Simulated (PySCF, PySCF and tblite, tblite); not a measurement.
# C7H5NO: a path driven as rotation about a bond, and NMR exchange, part 2 of 2

PySCF and tblite. Atoms count from 0. The steps go on from the part before.

## (8) Shieldings, saddle of leg 1: PBE0/pcSseg-1 in tetrahydrofuran

Job settings and geometry (Å):

```
{"job": {"kind": "nmr", "xc": "PBE0", "basis": "pcSseg-1", "solvent": "tetrahydrofuran", "pop": false}, "charge": 0, "multiplicity": 1}
C     -2.714279    -1.593463     0.652322
C     -2.311417    -0.513666     0.315368
C     -1.859041     0.760494    -0.091930
C     -0.595640     0.995811    -0.392363
C      0.494172     1.863203    -0.834205
C      0.787583     0.599770    -0.570139
N      1.734628    -0.407302    -0.476412
C      2.306052    -0.762193     0.705065
O      2.140143    -0.204251     1.753691
H     -3.065932    -2.532786     0.958132
H     -2.600196     1.547246    -0.143863
H      0.803025     2.833885    -1.140911
H      1.903363    -0.956115    -1.307315
H      2.977541    -1.630633     0.572559
```

What it wrote:

```text
coarse grid: 12856 points
cycle   1  E = -398.8262723718  dE =  1.934e+00  |g| = 8.616e-01  |ddm| = 3.828e+00
cycle   2  E = -398.4372442788  dE =  3.890e-01  |g| = 1.645e+00  |ddm| = 2.076e+00
cycle   3  E = -398.9776044028  dE = -5.404e-01  |g| = 1.732e-01  |ddm| = 1.454e+00
cycle   4  E = -398.9834881626  dE = -5.884e-03  |g| = 6.714e-02  |ddm| = 2.058e-01
cycle   5  E = -398.9843781096  dE = -8.899e-04  |g| = 2.535e-02  |ddm| = 7.144e-02
cycle   6  E = -398.9845230808  dE = -1.450e-04  |g| = 5.212e-03  |ddm| = 2.253e-02
cycle   7  E = -398.9845288099  dE = -5.729e-06  |g| = 1.924e-03  |ddm| = 5.612e-03
final grid: 127520 points
cycle   8  E = -399.0484939034  dE = -1.861e-05  |g| = 1.188e-02  |ddm| = 4.940e-02
cycle   9  E = -399.0484374412  dE =  5.646e-05  |g| = 2.136e-02  |ddm| = 2.150e-02
cycle  10  E = -399.0485207833  dE = -8.334e-05  |g| = 1.751e-03  |ddm| = 1.421e-02
cycle  11  E = -399.0485214590  dE = -6.756e-07  |g| = 3.873e-04  |ddm| = 1.612e-03
cycle  12  E = -399.0485214911  dE = -3.211e-08  |g| = 1.350e-04  |ddm| = 4.341e-04
cycle  13  E = -399.0485214954  dE = -4.293e-09  |g| = 3.388e-05  |ddm| = 1.359e-04
cycle  14  E = -399.0485214956  dE = -2.353e-10  |g| = 9.059e-06  |ddm| = 3.075e-05
converged SCF energy = -399.0485214956

GIAO shielding tensors (ppm)
atom      isotropic    diamagn.    paramagn.     s11        s22        s33       span
  0 C      106.804     259.394    -152.590     36.750     63.793    219.870    183.120
  1 C       98.537     258.062    -159.525     -2.793      4.017    294.388    297.181
  2 C      124.385     256.100    -131.716     66.680    136.296    170.178    103.498
  3 C       44.727     255.504    -210.777    -80.411     17.907    196.684    277.095
  4 C       40.689     258.875    -218.186    -74.829     14.109    182.788    257.617
  5 C       35.013     245.849    -210.836    -65.292     26.874    143.457    208.749
  6 N      139.024     332.215    -193.191     51.626    132.540    232.906    181.280
  7 C       23.812     241.681    -217.869    -67.684     44.371     94.748    162.432
  8 O      -82.250     402.940    -485.190   -395.924   -194.760    343.935    739.859
  9 H       29.132      34.900      -5.768     24.723     25.142     37.530     12.807
 10 H       26.892      27.397      -0.505     22.070     28.169     30.438      8.369
 11 H       23.286      33.137      -9.850     21.413     23.809     24.636      3.223
 12 H       25.432      31.424      -5.992     21.622     23.554     31.121      9.499
 13 H       23.383      24.958      -1.575     20.190     22.937     27.022      6.831
```

Run time: 24 s. Hardware: 1 thread of Intel Xeon Platinum 8488C, shared host; peak memory 0.88 GiB.

Key values: HOMO -6.16 eV, LUMO -0.88 eV; dipole 6.23 D.

## (9) Shieldings, end: PBE0/pcSseg-1 in tetrahydrofuran

Job settings and geometry (Å):

```
{"job": {"kind": "nmr", "xc": "PBE0", "basis": "pcSseg-1", "solvent": "tetrahydrofuran", "pop": false}, "charge": 0, "multiplicity": 1}
C     -2.482028    -1.415527     1.162113
C     -2.144819    -0.437228     0.553389
C     -1.795304     0.724273    -0.165582
C     -0.552322     1.013795    -0.510190
C      0.437267     1.862898    -1.143805
C      0.868789     0.745041    -0.557996
N      1.930339    -0.037449    -0.257220
C      1.865907    -1.219720     0.442416
O      0.875951    -1.722512     0.883745
H     -2.751023    -2.277339     1.694536
H     -2.601985     1.393336    -0.437037
H      0.658531     2.747146    -1.689211
H      2.836855     0.283954    -0.576113
H      2.877550    -1.657213     0.546074
```

What it wrote:

```text
coarse grid: 12856 points
cycle   1  E = -398.8386079356  dE =  1.956e+00  |g| = 8.617e-01  |ddm| = 3.826e+00
cycle   2  E = -398.4397549508  dE =  3.989e-01  |g| = 1.664e+00  |ddm| = 2.346e+00
cycle   3  E = -398.9932116295  dE = -5.535e-01  |g| = 1.630e-01  |ddm| = 1.646e+00
cycle   4  E = -398.9985185796  dE = -5.307e-03  |g| = 6.106e-02  |ddm| = 1.965e-01
cycle   5  E = -398.9992556514  dE = -7.371e-04  |g| = 2.441e-02  |ddm| = 6.615e-02
cycle   6  E = -398.9993976992  dE = -1.420e-04  |g| = 4.406e-03  |ddm| = 2.326e-02
cycle   7  E = -398.9994017695  dE = -4.070e-06  |g| = 1.864e-03  |ddm| = 4.996e-03
final grid: 127520 points
cycle   8  E = -399.0635186097  dE = -1.794e-05  |g| = 1.194e-02  |ddm| = 5.082e-02
cycle   9  E = -399.0634606769  dE =  5.793e-05  |g| = 2.155e-02  |ddm| = 2.461e-02
cycle  10  E = -399.0635461220  dE = -8.545e-05  |g| = 1.797e-03  |ddm| = 1.618e-02
cycle  11  E = -399.0635468375  dE = -7.154e-07  |g| = 3.455e-04  |ddm| = 1.705e-03
cycle  12  E = -399.0635468626  dE = -2.514e-08  |g| = 1.377e-04  |ddm| = 4.217e-04
cycle  13  E = -399.0635468670  dE = -4.404e-09  |g| = 3.537e-05  |ddm| = 1.373e-04
cycle  14  E = -399.0635468673  dE = -2.576e-10  |g| = 8.686e-06  |ddm| = 2.906e-05
converged SCF energy = -399.0635468673

GIAO shielding tensors (ppm)
atom      isotropic    diamagn.    paramagn.     s11        s22        s33       span
  0 C      105.695     260.341    -154.645     34.219     66.294    216.573    182.355
  1 C       98.875     257.185    -158.311     -3.004      6.815    292.813    295.817
  2 C      127.851     255.958    -128.107     74.634    140.437    168.482     93.848
  3 C       55.376     250.834    -195.458    -72.123     39.964    198.287    270.410
  4 C       77.448     258.375    -180.927     -5.023     47.543    189.825    194.849
  5 C       47.157     249.783    -202.626    -59.474     28.427    172.519    231.993
  6 N      107.567     331.696    -224.129     -5.554    162.891    165.363    170.917
  7 C       25.134     242.587    -217.453    -77.083     58.342     94.144    171.227
  8 O     -113.744     405.634    -519.377   -449.483   -241.388    349.640    799.123
  9 H       29.066      34.956      -5.890     24.540     25.310     37.349     12.809
 10 H       27.037      27.169      -0.132     21.580     28.726     30.806      9.226
 11 H       24.592      33.812      -9.220     23.572     23.941     26.261      2.689
 12 H       23.728      29.351      -5.622     19.134     24.075     27.977      8.843
 13 H       23.166      24.992      -1.826     18.856     23.693     26.949      8.094
```

Wall time 25 s (1 thread of Intel Xeon Platinum 8488C, shared host); peak memory 0.9 GiB.

This run: HOMO -5.80 eV, LUMO -0.92 eV; dipole 8.47 D.

## (10) The path in numbers

Job settings and geometry (Å):

```
{"job": {"smiles": "C#C/C=C1C=C/1NC=O", "charge": 0, "mult": 1, "motion": "rotation", "what": "enamine", "atoms": [5, 6], "drives": [{"terms": [["t", [4, 5, 6, 7], 0.25], ["t", [4, 5, 6, 12], 0.25], ["t", [3, 5, 6, 7], 0.25], ["t", [3, 5, 6, 12], 0.25]], "by": 180, "n": 12}], "flip": [5, 6], "study": "path", "level": {"kind": "nmr", "xc": "PBE0", "basis": "pcSseg-1", "solvent": "tetrahydrofuran"}, "fields": [360, 400, 700], "first": 0, "seed": 462, "kind": "path"}, "charge": 0, "multiplicity": 1}
C     -2.993024    -1.632435     0.190031
C     -2.528094    -0.541806    -0.005199
C     -1.984151     0.739196    -0.234642
C     -0.678086     0.958673    -0.220070
C      0.510719     1.775284    -0.329390
C      0.672852     0.477417    -0.065493
N      1.480390    -0.578717     0.178290
C      2.848779    -0.481553     0.217670
O      3.471396     0.526982     0.044579
H     -3.413043    -2.578348     0.358626
H     -2.681920     1.542656    -0.424785
H      0.948441     2.727132    -0.498983
H      1.034046    -1.473234     0.335415
H      3.311019    -1.461720     0.431788
```

What it wrote:

```text
stationary points (kcal/mol above the start)
  n  kind          group   xTB      DFT    lowest mode
  0  minimum      Cs       0.00     0.00      60.6
  1  saddle       C1       9.93    12.37    -128.7
  2  minimum      Cs       3.12     2.64      47.2

GFN2-xTB energies: T/K, barrier G, reaction G (kcal/mol), k forward, k back (1/s)
 150.00     9.33     3.00      0.161   3.78e+03
 200.00     9.38     3.01        468   9.07e+05
 250.00     9.44     3.02   5.82e+04   2.52e+07
 298.15     9.50     3.02   1.34e+06    2.2e+08
 350.00     9.58     3.03   1.53e+07   1.19e+09
 400.00     9.65     3.03   8.86e+07   4.02e+09
 500.00     9.82     3.04   1.06e+09   2.26e+10

PBE0/pcSseg-1 + D3(BJ), IEF-PCM tetrahydrofuran energies: T/K, barrier G, reaction G (kcal/mol), k forward, k back (1/s)
 150.00    11.77     2.52   4.38e-05      0.204
 200.00    11.83     2.53      0.993        570
 250.00    11.89     2.53        423   6.92e+04
 298.15    11.95     2.54   2.16e+04   1.57e+06
 350.00    12.02     2.54   4.53e+05   1.76e+07
 400.00    12.10     2.55   4.08e+06   1.01e+08
 500.00    12.27     2.56   9.02e+07   1.18e+09
```

Barriers by level (kcal/mol; entropies in cal/(mol K)). Zero-point and thermal terms come from xTB in every row. ΔG‡ leaves symmetry out; the rate counts equivalent paths (a factor of 2); effective ΔG‡, where given, is the barrier that would give that rate by Eyring's equation alone:

```
                                          level    ΔE‡  with zero-point    ΔH‡   ΔS‡  ΔG‡ (298 K)  ΔE of reaction  k at 298 K (1/s)  effective ΔG‡
                                       GFN2-xTB   9.93             9.22   8.92  -1.9         9.50            3.12           1.3e+06           9.09
PBE0/pcSseg-1 + D3(BJ), IEF-PCM tetrahydrofuran  12.37            11.67  11.37  -1.9        11.95            2.64           2.2e+04          11.54
```

Sites that the driver pairs across this motion, and where their lines would merge (no couplings; faster rotations or exchange between molecules can average them sooner):

```
nucleus        sites: shielding (ppm)  proton frequency (MHz)  spread (Hz)  coalescence (K)  lines at 298 K
    ¹³C      C4: 73.8; C4 (end): 77.4                     700          645        not given               –
    ¹³C      C7: 22.2; C7 (end): 25.1                     700          521        not given               –
    ¹³C    C2: 130.4; C2 (end): 127.9                     700          447        not given               –
    ¹⁷O  O8: -118.3; O8 (end): -113.7                     700          436        not given               –
     ¹H  H12: 23.22; H12 (end): 23.73                     700          356        not given               –
    ¹³C    C0: 107.5; C0 (end): 105.7                     700          322        not given               –
    ¹³C      C1: 97.1; C1 (end): 98.9                     700          315        not given               –
    ¹⁵N    N6: 110.3; N6 (end): 107.6                     700          194        not given               –
```

A dash: the driver gave no coalescence for this row (it judged the minor form too scarce).

Rows that set an atom against itself at the end compare its shielding in the two forms.

Lines of quadrupolar nuclei are broad, so their coalescence could hardly be seen.

## (11) Nudged elastic band

Job settings and geometry (Å):

```
{"job": {"images": 3, "climb": false, "steps": 60, "xc": "GFN2-xTB", "basis": "xTB", "kind": "neb"}, "charge": 0, "multiplicity": 1}
C     -2.993024    -1.632435     0.190031
C     -2.528094    -0.541806    -0.005199
C     -1.984151     0.739196    -0.234642
C     -0.678086     0.958673    -0.220070
C      0.510719     1.775284    -0.329390
C      0.672852     0.477417    -0.065493
N      1.480390    -0.578717     0.178290
C      2.848779    -0.481553     0.217670
O      3.471396     0.526982     0.044579
H     -3.413043    -2.578348     0.358626
H     -2.681920     1.542656    -0.424785
H      0.948441     2.727132    -0.498983
H      1.034046    -1.473234     0.335415
H      3.311019    -1.461720     0.431788
```

What it wrote:

```text
image   E - E0 / eV
  0       0.0000
  1       0.4360
  2       0.1353
```

This input is unsound on purpose: too few images.

The highest point is number 1, 10.1 kcal/mol above the first.

## (12) What came out

What follows sums up all 2 parts.

```
                                                 quantity                               value
barrier (PBE0/pcSseg-1 + D3(BJ), IEF-PCM tetrahydrofuran)  ΔE‡ 12.4, ΔG‡(298 K) 11.9 kcal/mol
                                       barrier (GFN2-xTB)                    ΔE‡ 9.9 kcal/mol
                                            rate at 298 K                         2.2e+04 s⁻¹
                                          end of the path         2.6 kcal/mol from the start
```

What this shows: The barrier is 12.4 kcal/mol at the DFT level (xTB: 9.9); with thermal terms and the count of paths the DFT value gives a rate of 2.2e+04 s⁻¹ at 298 K. An error of 1.4 kcal/mol changes that rate tenfold.
